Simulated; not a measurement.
# InSbN: the cost of one run

Computed with an electronic-structure code (DFT PBE, scalar-relativistic, plane waves, PAW, unless a step's input says otherwise).

16 further runs of the same task are left out: 16 set aside as unsound or not needed. Runs told in other sessions of the task aren't counted.

### 1 The system as given

Symmetry: P1, No. 1, triclinic system. The conventional cell has a = 4.691 Å, b = 4.691 Å, c = 22.767 Å, α = 90.00°, β = 90.00°, γ = 120.00°. Around Sb (site symmetry 1) lie 3 In at 2.87 Å. In (site symmetry 1) has 4 Sb at 2.87 to 3.07 Å in its first shell of neighbours. Around Sb (site symmetry 1) lie 1 N at 2.15 Å. Around In (site symmetry 1) lie 3 N at 2.52 to 2.67 Å and 3 Sb at 2.81 Å. Around N (site symmetry 1) lie 1 N at 1.12 Å.

Structure file:

```
CELL_PARAMETERS angstrom
4.69133 0.00000 0.00000
-2.34567 4.06281 0.00000
0.00000 0.00000 22.76667
ATOMIC_POSITIONS crystal
Sb 0.00000 0.00000 0.17570
In 0.33333 0.66667 0.21776
Sb 0.33333 0.66667 0.35246
In 0.66667 0.33333 0.38507
N 0.16667 0.83333 0.42592
N 0.23558 0.97117 0.46852
```

This is the geometry of the first run shown, built on a cell relaxed beforehand with the same method.

### 2 The scan

Atoms count from 1 in the order of the input.

N2 stands on one site of a rigid substrate at a fixed height and bond length while its axis is turned; the height is held at 0.93 Å.

- tilt of the N5-N6 axis from the surface normal: 7 values from 0 to 90 °
- azimuth of the N5-N6 axis from the long diagonal of the hexagonal surface cell: 12 values from 0 to 330 °, periodic

Nothing else is relaxed. Points are written as (first, second).

### 3 Point (30°, 120°)

The cell repeats along c, and a dipole correction in the vacuum removes the field between the copies.

Input file input.yaml:

```yaml
crystal:
  lattice:
    - [4.6913338278, 0.0, 0.0]
    - [-2.3456669139, 4.0628142725, 0.0]
    - [0.0, 0.0, 22.766672927]
  atoms:
    - { symbol: Sb, position: [0.0, 0.0, 0.1756954129] }
    - { symbol: In, position: [0.3333333333, 0.6666666667, 0.217757532] }
    - { symbol: Sb, position: [0.3333333333, 0.6666666667, 0.3524581468] }
    - { symbol: In, position: [0.6666666667, 0.3333333333, 0.3850660549] }
    - { symbol: "N", position: [0.1666666667, -0.1666666667, 0.4259152384] }
    - { symbol: "N", position: [0.2355844122, -0.0288311757, 0.4685191118] }
basis:
  ecutwfc: 420
kpoints:
  mp_grid: { grid: [6, 6, 1] }
hamiltonian:
  xc: pbe
  pseudopotentials: { kind: paw, paw: { folder: soft_1 } }
scf:
  occupations: { method: gaussian, width: 0.1 }
output:
  forces: true
  eigenvalues: true
  write_density: true
  write_potential: true
  elf: true
  volumetric_format: npy
efield:
  axis: 3
  dipole_correction: true
  ramp_width: 0.04
```

Run with:

```bash
dft run input.yaml --threads 1 --pin off --max-ram 3072MiB --backend cpu --events-out ev --progress --plain --runs-dir out
```

What time and memory should one allow on 1 thread of Intel Xeon Platinum 8259CL at 2.50GHz (Skylake/Cascade Lake), shared host?

About 46 s, with a peak of 0.71 GiB.
